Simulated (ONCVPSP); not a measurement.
# Ir: generating and testing an ONCV potential

Aim: build the potential from the settings below, then test how well it stands in for the atom: other configurations, scattering, ghost states and the plane-wave cutoff that it needs.

Program: ONCVPSP 4.0.1.1 (patched build). Reference atom: PBE, scalar-relativistic, spherical and spin-unpolarised. All values are calculated.

### 1 Settings

The settings as typed:

- element: iridium (Ir, Z = 77)
- type: optimised norm-conserving Vanderbilt (ONCV)
- frozen core: [Kr] 4d10 4f14
- valence charge: 17
- reference configuration: 5s2 5p6 5d7 6s2
- partial waves: 5s+6s: rc 1.70 bohr, ncon 5, nbas 8, qcut 6 1/bohr, 2 projectors; 5p: rc 1.15 bohr, ncon 4, nbas 8, qcut 8.5 1/bohr, 2 projectors, debl 1.6 Ha; 5d: rc 2.40 bohr, ncon 5, nbas 10, qcut 7.3 1/bohr, 2 projectors, debl 3.8 Ha
- local potential: polynomial inside 1.05 bohr (lpopt 5, dvloc0 3 Ha)
- core correction: Teter function, fcfact 3.25, rcfact 1.65

The outer shells as boxes (Hund's rule for the drawing; the calculation is spin-unpolarised):

```
[Kr] core
4d [↑↓][↑↓][↑↓][↑↓][↑↓]
4f [↑↓][↑↓][↑↓][↑↓][↑↓][↑↓][↑↓]
5s [↑↓]
5p [↑↓][↑↓][↑↓]
5d [↑↓][↑↓][↑ ][↑ ][↑ ]
6s [↑↓]
```

An earlier all-electron run gives the scale for the radii.

All-electron outer shells of the reference configuration (PBE, scalar-relativistic, ld1.x):

| shell | level (eV) | outermost node (bohr) | outermost maximum (bohr) |
| --- | --- | --- | --- |
| 5s | -97.99 | 0.50 | 0.89 |
| 4f | -62.19 | – | 0.39 |
| 5p | -54.70 | 0.54 | 1.01 |
| 5d | -7.15 | 0.59 | 1.29 |
| 6s | -6.33 | 1.17 | 2.38 |
| 6p | -1.22 | 1.39 | 3.47 |

### 2 Generation

Ir.dat

```
# ATOM AND REFERENCE CONFIGURATION
# atsym  z   nc   nv     iexc    psfile
  Ir 77.00   10    4        4      upf
#
#   n    l    f
    1    0    2.00
    2    0    2.00
    2    1    6.00
    3    0    2.00
    3    1    6.00
    3    2   10.00
    4    0    2.00
    4    1    6.00
    4    2   10.00
    4    3   14.00
    5    0    2.00
    5    1    6.00
    5    2    7.00
    6    0    2.00
#
# PSEUDOPOTENTIAL AND OPTIMIZATION
# lmax
    2
#
#   l,   rc,      ep,       ncon, nbas, qcut
    0    1.70    0.00    5    8    6.00
    1    1.15    0.00    4    8    8.50
    2    2.40    0.00    5   10    7.30
#
# LOCAL POTENTIAL
# lloc, lpopt,  rc(5),   dvloc0
    4    5    1.05    3.00
#
# VANDERBILT-KLEINMAN-BYLANDER PROJECTORs
# l, nproj, debl
    0    2    0.70
    1    2    1.60
    2    2    3.80
#
# MODEL CORE CHARGE
# icmod, fcfact, rcfact
    3    3.25    1.65
#
# LOG DERIVATIVE ANALYSIS
# epsh1, epsh2, depsh
   -5.00    5.00    0.04
#
# OUTPUT GRID
# rlmax, drl
    6.00    0.01
#
# TEST CONFIGURATIONS
# ncnf
    4
# nvcnf
#   n    l    f
    4
    5    0    2.00
    5    1    6.00
    5    2    7.00
    6    0    1.00
#
    4
    5    0    2.00
    5    1    6.00
    5    2    7.00
    6    0    0.00
#
    4
    5    0    2.00
    5    1    6.00
    5    2    6.00
    6    0    0.00
#
    4
    5    0    1.00
    5    1    6.00
    5    2    7.00
    6    0    2.00
#
```

Command:

```sh
oncvpsp.x < Ir.dat > Ir.out
```

What the program wrote to Ir.out (without the consistency checks and plot data):

```text
ONCVPSP  (Optimized Norm-Conservinng Vanderbilt PSeudopotential)
scalar-relativistic version 4.0.1.1, modified

#   n    l    f        energy (Ha)
    1    0    2.00    -2.7980481E+03
    2    0    2.00    -4.8946590E+02
    2    1    6.00    -4.2516168E+02
    3    0    2.00    -1.1448287E+02
    3    1    6.00    -9.5683617E+01
    3    2   10.00    -7.5010334E+01
    4    0    2.00    -2.4423332E+01
    4    1    6.00    -1.8259112E+01
    4    2   10.00    -1.0693580E+01
    4    3   14.00    -2.2855007E+00
    5    0    2.00    -3.6009185E+00
    5    1    6.00    -2.0101431E+00
    5    2    7.00    -2.6266829E-01
    6    0    2.00    -2.3267220E-01

Reference configufation results
  iterations    27
  all-electron total energy (Ha)   -1.78275495D+04

Begin loop to  construct optimized pseudo wave functions
and semi-local pseudopoentials for all angular momenta

Calculating optimized projector #   1

 for l=   0

    Fraction of norm inside rc  0.974487
    Optimizing pswf for qcut=   5.99 a_B^-1,  ecut=  17.96 Ha
    Residual kinetic energy error=  1.72D-03 Ha

    Energy error per electron        Cutoff
         Ha          eV             Ha
         0.01000     0.27211       13.60
         0.00100     0.02721       25.97
         0.00010     0.00272       55.33
         0.00001     0.00027       63.50

Calculating optimized projector #   2

 for l=   0

    Fraction of norm inside rc  0.091136
    Optimizing pswf for qcut=   5.99 a_B^-1,  ecut=  17.96 Ha
    Residual kinetic energy error=  1.02D-03 Ha

    Energy error per electron        Cutoff
         Ha          eV             Ha
         0.01000     0.27211       11.01
         0.00100     0.02721       18.12
         0.00010     0.00272       52.83
         0.00001     0.00027       70.01

WARNING wellstate: negative energy specified for n= 6 l=  1
WARNING scattering state with energy  0.25000000
WARNING will be used for the first projector

   Wellstate for l =  1  n =  6
     eigenvalue =   0.2500
     asymptotic potential =   0.7500
     half-point radius =  3.5646

Calculating optimized projector #   1

 for l=   1

    Fraction of norm inside rc  0.564055
    Optimizing pswf for qcut=   8.51 a_B^-1,  ecut=  36.25 Ha
    Residual kinetic energy error=  9.20D-04 Ha

    Energy error per electron        Cutoff
         Ha          eV             Ha
         0.01000     0.27211       27.78
         0.00100     0.02721       35.95
         0.00010     0.00272      128.46
         0.00001     0.00027      157.62

Calculating optimized projector #   2

 for l=   1

    Fraction of norm inside rc  0.060306
    Optimizing pswf for qcut=   8.51 a_B^-1,  ecut=  36.25 Ha
    Residual kinetic energy error=  2.19D-04 Ha

    Energy error per electron        Cutoff
         Ha          eV             Ha
         0.01000     0.27211       21.13
         0.00100     0.02721       31.07
         0.00010     0.00272       47.30
         0.00001     0.00027      175.83

   Wellstate for l =  2  n =  8
     eigenvalue =   3.5373
     asymptotic potential =   4.0373
     half-point radius =  4.1018

Calculating optimized projector #   1

 for l=   2

    Fraction of norm inside rc  0.842193
    Optimizing pswf for qcut=   7.31 a_B^-1,  ecut=  26.71 Ha
    Residual kinetic energy error=  3.35D-08 Ha

    Energy error per electron        Cutoff
         Ha          eV             Ha
         0.01000     0.27211       13.03
         0.00100     0.02721       16.67
         0.00010     0.00272       19.66
         0.00001     0.00027       22.14

Calculating optimized projector #   2

 for l=   2

    Fraction of norm inside rc  0.182651
    Optimizing pswf for qcut=   7.31 a_B^-1,  ecut=  26.71 Ha
    Residual kinetic energy error=  1.82D-06 Ha

    Energy error per electron        Cutoff
         Ha          eV             Ha
         0.01000     0.27211       15.11
         0.00100     0.02721       18.55
         0.00010     0.00272       21.70
         0.00001     0.00027       24.52

Construct Vanderbilt / Kleinmman-Bylander projectors

B matrix Hermiticity error, ll=   0
   1   2    5.4471E-04

  Orthonormal projector coefficients  1.4369E+01  2.6730E+00

B matrix Hermiticity error, ll=   1
   1   2    3.7244E-04

  Orthonormal projector coefficients  1.2795E+01  1.7005E+00

B matrix Hermiticity error, ll=   2
   1   2    3.1587E-04

  Orthonormal projector coefficients  1.3340E+01  2.2176E+00

Model core correction analysis
  based on d2Exc/dn_idn_j

d2excae - all-electron derivatives

   -2.973785D-02   -2.570525D-02   -1.240757D-02   -1.616962D-03
   -2.570529D-02   -2.535817D-02   -1.571794D-02   -2.377589D-03
   -1.240762D-02   -1.571798D-02   -1.770819D-02   -1.046542D-02
   -1.616905D-03   -2.377368D-03   -1.046429D-02   -2.354895D-02

d2excps - pseudofunction derivatives with no core correction

   -5.469118D-02   -3.287011D-02   -1.431178D-02   -4.037358D-03
   -3.287107D-02   -3.206929D-02   -1.779662D-02   -2.856845D-03
   -1.431206D-02   -1.779678D-02   -1.855149D-02   -1.065036D-02
   -4.039811D-03   -2.856656D-03   -1.064922D-02   -2.380904D-02

rms 2nd derivative error    7.068070E-03

rmatch, rhocmatch    0.8470   15.3300

Teter function model core charge with specified parameters

d2excps - pseudofunction derivatives with core correction

   -2.662861D-02   -2.129978D-02   -1.043949D-02   -1.848673D-03
   -2.129976D-02   -2.238849D-02   -1.401986D-02   -2.364527D-03
   -1.043947D-02   -1.401984D-02   -1.659667D-02   -1.046842D-02
   -1.848624D-03   -2.364326D-03   -1.046729D-02   -2.350367D-02

rms 2nd derivative error    2.123714E-03

Pseudoatom total energy -106.034068

Diagnostic tests using Vanderbilt-Kleinman-Bylander pseudopotentials
  1 or more projectors used as specified by nproj input data

   l    rcore       rmatch      e in        delta e   norm test  slope test

   0   1.7055602   1.7573447  -3.6009185   0.0000038   1.0002509   1.0002296
   0   1.7055602   1.7573447  -0.2326722   0.0000037   1.0000426   1.0000339

   1   1.1561078   1.1912097  -2.0101431  -0.0000329   1.0002038   1.0002574
   1   1.1561078   1.1912097   0.2500000   0.0000123   1.0005285   1.0005285

   2   2.4129590   2.4862217  -0.2626683   0.0000021   1.0000379   1.0000493
   2   2.4129590   2.4862217   3.5373317   0.0000111   1.0002280   1.0002280

 Testing for bound ghosts
   n   l    E NL Schr. Eq   E Basis Diag.   E Cutoff

   1   0       -3.600915       -3.600911     91.19
   2   0       -0.232669       -0.199351     91.19

   2   1       -2.010176       -2.009272    225.94

   3   2       -0.262666       -0.262528     95.33

 Testing for highly-localized positive-energy ghosts
       l    <radius>/rc     E Basis Diag.   E Cutoff

       0        0.578748        4.603047     91.19  WARNING - GHOST(+)

       2        0.626060       26.147650     95.33  WARNING - GHOST(+)

Test configuration 0

   n   l     f        eae           eps        diff
   1   0  2.0000-2798.04809588
   2   0  2.0000 -489.46589911
   2   1  6.0000 -425.16167727
   3   0  2.0000 -114.48286607
   3   1  6.0000  -95.68361679
   3   2 10.0000  -75.01033426
   4   0  2.0000  -24.42333224
   4   1  6.0000  -18.25911217
   4   2 10.0000  -10.69358011
   4   3 14.0000   -2.28550074
   5   0  2.0000   -3.60091853   -3.60091478    3.75D-06
   5   1  6.0000   -2.01014307   -2.01017598   -3.29D-05
   5   2  7.0000   -0.26266829   -0.26266618    2.11D-06
   6   0  2.0000   -0.23267220   -0.23266851    3.69D-06

    Total energies and differences
      AE_ref= -1.78275495D+04  AE_tst= -1.78275495D+04  dif=  0.00D+00
      PS_ref= -1.06034068D+02  PS_tst= -1.06034068D+02  dif= -1.56D-13
      PSP excitation error=  1.56D-13

Test configuration 1

   n   l     f        eae           eps        diff
   1   0  2.0000-2798.35470907
   2   0  2.0000 -489.77016094
   2   1  6.0000 -425.46599407
   3   0  2.0000 -114.78754322
   3   1  6.0000  -95.98829847
   3   2 10.0000  -75.31483082
   4   0  2.0000  -24.72827796
   4   1  6.0000  -18.56402584
   4   2 10.0000  -10.99838306
   4   3 14.0000   -2.59031417
   5   0  2.0000   -3.90655020   -3.90823886   -1.69D-03
   5   1  6.0000   -2.31690693   -2.31709742   -1.90D-04
   5   2  7.0000   -0.56312981   -0.56304446    8.54D-05
   6   0  1.0000   -0.49856597   -0.49883164   -2.66D-04

    Total energies and differences
      AE_ref= -1.78275495D+04  AE_tst= -1.78271865D+04  dif=  3.63D-01
      PS_ref= -1.06034068D+02  PS_tst= -1.05670750D+02  dif=  3.63D-01
      PSP excitation error= -2.42D-04

Test configuration 2

   n   l     f        eae           eps        diff
   1   0  2.0000-2798.70196854
   2   0  2.0000 -490.11424978
   2   1  6.0000 -425.81016652
   3   0  2.0000 -115.13187023
   3   1  6.0000  -96.33263159
   3   2 10.0000  -75.65896240
   4   0  2.0000  -25.07279106
   4   1  6.0000  -18.90848291
   4   2 10.0000  -11.34267453
   4   3 14.0000   -2.93449682
   5   0  2.0000   -4.25079574   -4.25523068   -4.43D-03
   5   1  6.0000   -2.66153524   -2.66225548   -7.20D-04
   5   2  7.0000   -0.89701874   -0.89704480   -2.61D-05

    Total energies and differences
      AE_ref= -1.78275495D+04  AE_tst= -1.78265445D+04  dif=  1.01D+00
      PS_ref= -1.06034068D+02  PS_tst= -1.05028012D+02  dif=  1.01D+00
      PSP excitation error= -1.01D-03

Test configuration 3

   n   l     f        eae           eps        diff
   1   0  2.0000-2799.22383653
   2   0  2.0000 -490.63795303
   2   1  6.0000 -426.33388224
   3   0  2.0000 -115.65307094
   3   1  6.0000  -96.85382859
   3   2 10.0000  -76.18063118
   4   0  2.0000  -25.59267880
   4   1  6.0000  -19.42831770
   4   2 10.0000  -11.86248919
   4   3 14.0000   -3.45341320
   5   0  2.0000   -4.76140101   -4.76652099   -5.12D-03
   5   1  6.0000   -3.16226565   -3.16384248   -1.58D-03
   5   2  6.0000   -1.35549971   -1.35603864   -5.39D-04

    Total energies and differences
      AE_ref= -1.78275495D+04  AE_tst= -1.78254221D+04  dif=  2.13D+00
      PS_ref= -1.06034068D+02  PS_tst= -1.03905181D+02  dif=  2.13D+00
      PSP excitation error= -1.46D-03

Test configuration 4

   n   l     f        eae           eps        diff
   1   0  2.0000-2798.66763234
   2   0  2.0000 -490.06101705
   2   1  6.0000 -425.75787656
   3   0  2.0000 -115.06951753
   3   1  6.0000  -96.27037663
   3   2 10.0000  -75.59694647
   4   0  2.0000  -25.00987619
   4   1  6.0000  -18.84536535
   4   2 10.0000  -11.27806385
   4   3 14.0000   -2.86260920
   5   0  1.0000   -4.12338782   -4.15791844   -3.45D-02
   5   1  6.0000   -2.50703442   -2.51633480   -9.30D-03
   5   2  7.0000   -0.68809119   -0.68731632    7.75D-04
   6   0  2.0000   -0.54652355   -0.54851561   -1.99D-03

    Total energies and differences
      AE_ref= -1.78275495D+04  AE_tst= -1.78236972D+04  dif=  3.85D+00
      PS_ref= -1.06034068D+02  PS_tst= -1.02161946D+02  dif=  3.87D+00
      PSP excitation error= -1.97D-02
```

Wall time 4.5 s (1 thread of Intel Xeon Platinum 8488C, shared host).

The projector energies used in the p channel were -2.010, 0.250 Ha; the program set a typed value aside.

Partial waves on a coarse radial grid (AE all-electron, PS pseudo):

| r (bohr) | 5p AE | 5p PS | 5d AE | 5d PS |
| --- | --- | --- | --- | --- |
| 0.120 | 0.3587 | 0.0166 | 0.2521 | 0.0034 |
| 0.240 | -0.1619 | 0.0722 | -0.1603 | 0.0262 |
| 0.360 | -0.5854 | 0.1852 | -0.3883 | 0.0817 |
| 0.480 | -0.2573 | 0.3658 | -0.2500 | 0.1738 |
| 0.600 | 0.2899 | 0.5910 | 0.0326 | 0.2960 |
| 0.720 | 0.7339 | 0.8177 | 0.3127 | 0.4338 |
| 0.840 | 0.9949 | 0.9998 | 0.5341 | 0.5692 |
| 0.960 | 1.0958 | 1.0928 | 0.6867 | 0.6855 |
| 1.080 | 1.0849 | 1.0845 | 0.7783 | 0.7709 |
| 1.200 | 1.0076 | 1.0074 | 0.8222 | 0.8209 |
| 1.320 | 0.8976 | 0.8974 | 0.8315 | 0.8372 |
| 1.440 | 0.7771 | 0.7769 | 0.8172 | 0.8262 |
| 1.560 | 0.6592 | 0.6591 | 0.7876 | 0.7961 |
| 1.680 | 0.5510 | 0.5509 | 0.7488 | 0.7547 |
| 1.800 | 0.4554 | 0.4553 | 0.7050 | 0.7082 |
| 1.920 | 0.3733 | 0.3732 | 0.6590 | 0.6603 |
| 2.040 | 0.3040 | 0.3039 | 0.6128 | 0.6132 |
| 2.160 | 0.2463 | 0.2463 | 0.5677 | 0.5677 |
| 2.280 | 0.1987 | 0.1987 | 0.5243 | 0.5243 |
| 2.400 | 0.1598 | 0.1598 | 0.4832 | 0.4832 |
| 2.520 | 0.1282 | 0.1281 | 0.4445 | 0.4445 |
| 2.640 | 0.1025 | 0.1025 | 0.4083 | 0.4083 |
| 2.760 | 0.0819 | 0.0819 | 0.3746 | 0.3746 |
| 2.880 | 0.0653 | 0.0653 | 0.3434 | 0.3434 |
| 3.000 | 0.0520 | 0.0520 | 0.3146 | 0.3146 |
| 3.120 | 0.0413 | 0.0413 | 0.2880 | 0.2880 |

Densities times 4π (e/bohr³); a dash where the program caps the true core:

| r (bohr) | pseudo valence | true core | model core |
| --- | --- | --- | --- |
| 0.120 | 5.62 | – | 48.67 |
| 0.360 | 7.522 | – | 40.34 |
| 0.600 | 12.33 | – | 27.52 |
| 0.840 | 15.04 | 16.25 | 15.21 |
| 1.080 | 11.34 | 2.571 | 6.618 |
| 1.320 | 6.262 | 0.4934 | 2.152 |
| 1.560 | 3.203 | 0.1074 | 0.4705 |
| 1.800 | 1.695 | 0.02528 | 0.05215 |
| 2.040 | 0.9659 | 0.006308 | 0.0005186 |
| 2.280 | 0.5871 | 0.001643 | 0.0009957 |
| 2.520 | 0.3719 | 0.0004428 | 0.0004749 |
| 2.760 | 0.2414 | 0.0001228 | 4.765e-06 |
| 3.000 | 0.159 | 3.482e-05 | 4.382e-05 |

### 3 The configuration tests of the same run

The tests as a table, with energies relative to 5s2 5p6 5d7 6s2.

```csv
valence configuration,charge,ΔE all-electron (eV),error AE − PS (meV)
5s2 5p6 5d7 6s1,+1,9.880,-6.6
5s2 5p6 5d7 6s0,+2,27.349,-27
5s2 5p6 5d6 6s0,+3,57.890,-40
5s1 5p6 5d7 6s2,+1,104.830,-536
```

### 4 Logarithmic derivatives

Taken from the files of the generation run. The phase is arctan(r·R′/R) of the radial function R, unwrapped, with energies in Ha. A pole is an energy at which the radial function vanishes at the test radius. The pseudo phase is shifted by a multiple of π to meet the all-electron one at the reference energy. Levels narrower than the energy grid can be missing from the poles. The last column is the largest difference on the grid between −0.5 and +0.5 Ha.

| channel | radius (bohr) | reference (Ha) | poles AE | poles PS | window around the reference with phases within 0.05 rad (Ha) | largest difference near zero (rad) |
| --- | --- | --- | --- | --- | --- | --- |
| s | 1.73 | -0.23 | -3.34 | -3.34, 4.21 | below 4.1 | 0.001 |
| p | 1.17 | -2.01 | 2.76 | 2.75 | the whole range | 0.000 |
| d | 2.44 | -0.26 | 0.02, 3.76 | 0.02, 3.76 | the whole range | 0.000 |

Phases (rad) along the scan:

| E (Ha) | s AE | s PS | d AE | d PS |
| --- | --- | --- | --- | --- |
| -4.96 | 1.208 | 1.207 | 1.420 | 1.420 |
| -4.48 | 1.067 | 1.067 | 1.411 | 1.411 |
| -4.00 | 0.202 | 0.202 | 1.400 | 1.400 |
| -3.52 | -1.454 | -1.454 | 1.386 | 1.386 |
| -3.04 | -1.675 | -1.675 | 1.368 | 1.368 |
| -2.56 | -1.767 | -1.767 | 1.344 | 1.344 |
| -2.08 | -1.838 | -1.839 | 1.310 | 1.310 |
| -1.60 | -1.913 | -1.914 | 1.252 | 1.253 |
| -1.12 | -2.011 | -2.011 | 1.131 | 1.131 |
| -0.64 | -2.162 | -2.162 | 0.564 | 0.564 |
| -0.16 | -2.429 | -2.429 | -1.396 | -1.396 |
| 0.32 | -2.939 | -2.940 | -1.741 | -1.741 |
| 0.80 | -3.614 | -3.616 | -2.020 | -2.019 |
| 1.28 | -4.063 | -4.066 | -2.881 | -2.877 |
| 1.76 | -4.295 | -4.299 | -4.134 | -4.132 |
| 2.24 | -4.425 | -4.430 | -4.460 | -4.459 |
| 2.72 | -4.507 | -4.514 | -4.584 | -4.583 |
| 3.20 | -4.564 | -4.576 | -4.654 | -4.654 |
| 3.68 | -4.607 | -4.628 | -4.705 | -4.705 |
| 4.16 | -4.641 | -4.697 | -4.750 | -4.750 |
| 4.64 | -4.669 | -7.622 | -4.800 | -4.799 |

### 5 Plane-wave cutoff and ghosts

Read off the output, the cutoffs (Ha) at which the residual kinetic energy of the hardest occupied pseudo-wave falls to 1 and 0.1 mHa per electron: 36 Ha and 128 Ha.

The program's own ghost test: no bound ghost flagged; GHOST(+) flagged for s at 125.3 eV, d at 711.5 eV.

Cutoff (Ha) at which the first wave of each channel reaches a given error (Ha per electron):

| error | s | p | d |
| --- | --- | --- | --- |
| 1.0e-02 | 13.6 | 27.8 | 13.0 |
| 3.2e-03 | 16.4 | 31.8 | 15.0 |
| 1.0e-03 | 26.0 | 35.9 | 16.7 |
| 3.2e-04 | 48.5 | 59.6 | 18.2 |
| 1.0e-04 | 55.3 | 128.5 | 19.7 |
| 3.2e-05 | 59.9 | 146.4 | 21.1 |
| 1.0e-05 | 63.5 | 157.6 | 22.1 |

### 6 Summary of results

```
                                                quantity                          value
  cutoffs for 1 and 0.1 mHa per electron, occupied waves               36 Ha and 128 Ha
                                            bound ghosts                     none found
                                          GHOST(+) flags       s at 125 eV, d at 712 eV
                            largest test error (AE − PS)  -536 meV, for 5s1 5p6 5d7 6s2
largest phase difference near zero energy, channels read                      0.001 rad
 rms error of d²Exc/dn², without and with the model core              7.07 and 2.12 mHa
                 projector energies reset by the program            p: -2.010, 0.250 Ha
```

In words: By total energies transferability is poor: the largest error is 536 meV on 104.8 eV, for 5s1 5p6 5d7 6s2. That test lies far up in energy; among those under 40 eV, nearer to bonding, the largest error is 27 meV. It counts as hard, with 36 Ha needed at the looser tolerance. The tighter tolerance needs 128 Ha, and converged work needs a cutoff nearer that. At the looser tolerance the 5p wave is the slowest; 5s needs 26 Ha. It is free of bound ghosts as far as tested. Near zero energy the phases of the channels with partial waves agree within 0.001 rad. The program also flags highly localised states, GHOST(+) (s, d). These are tests on the free atom; a crystal test is still owed.
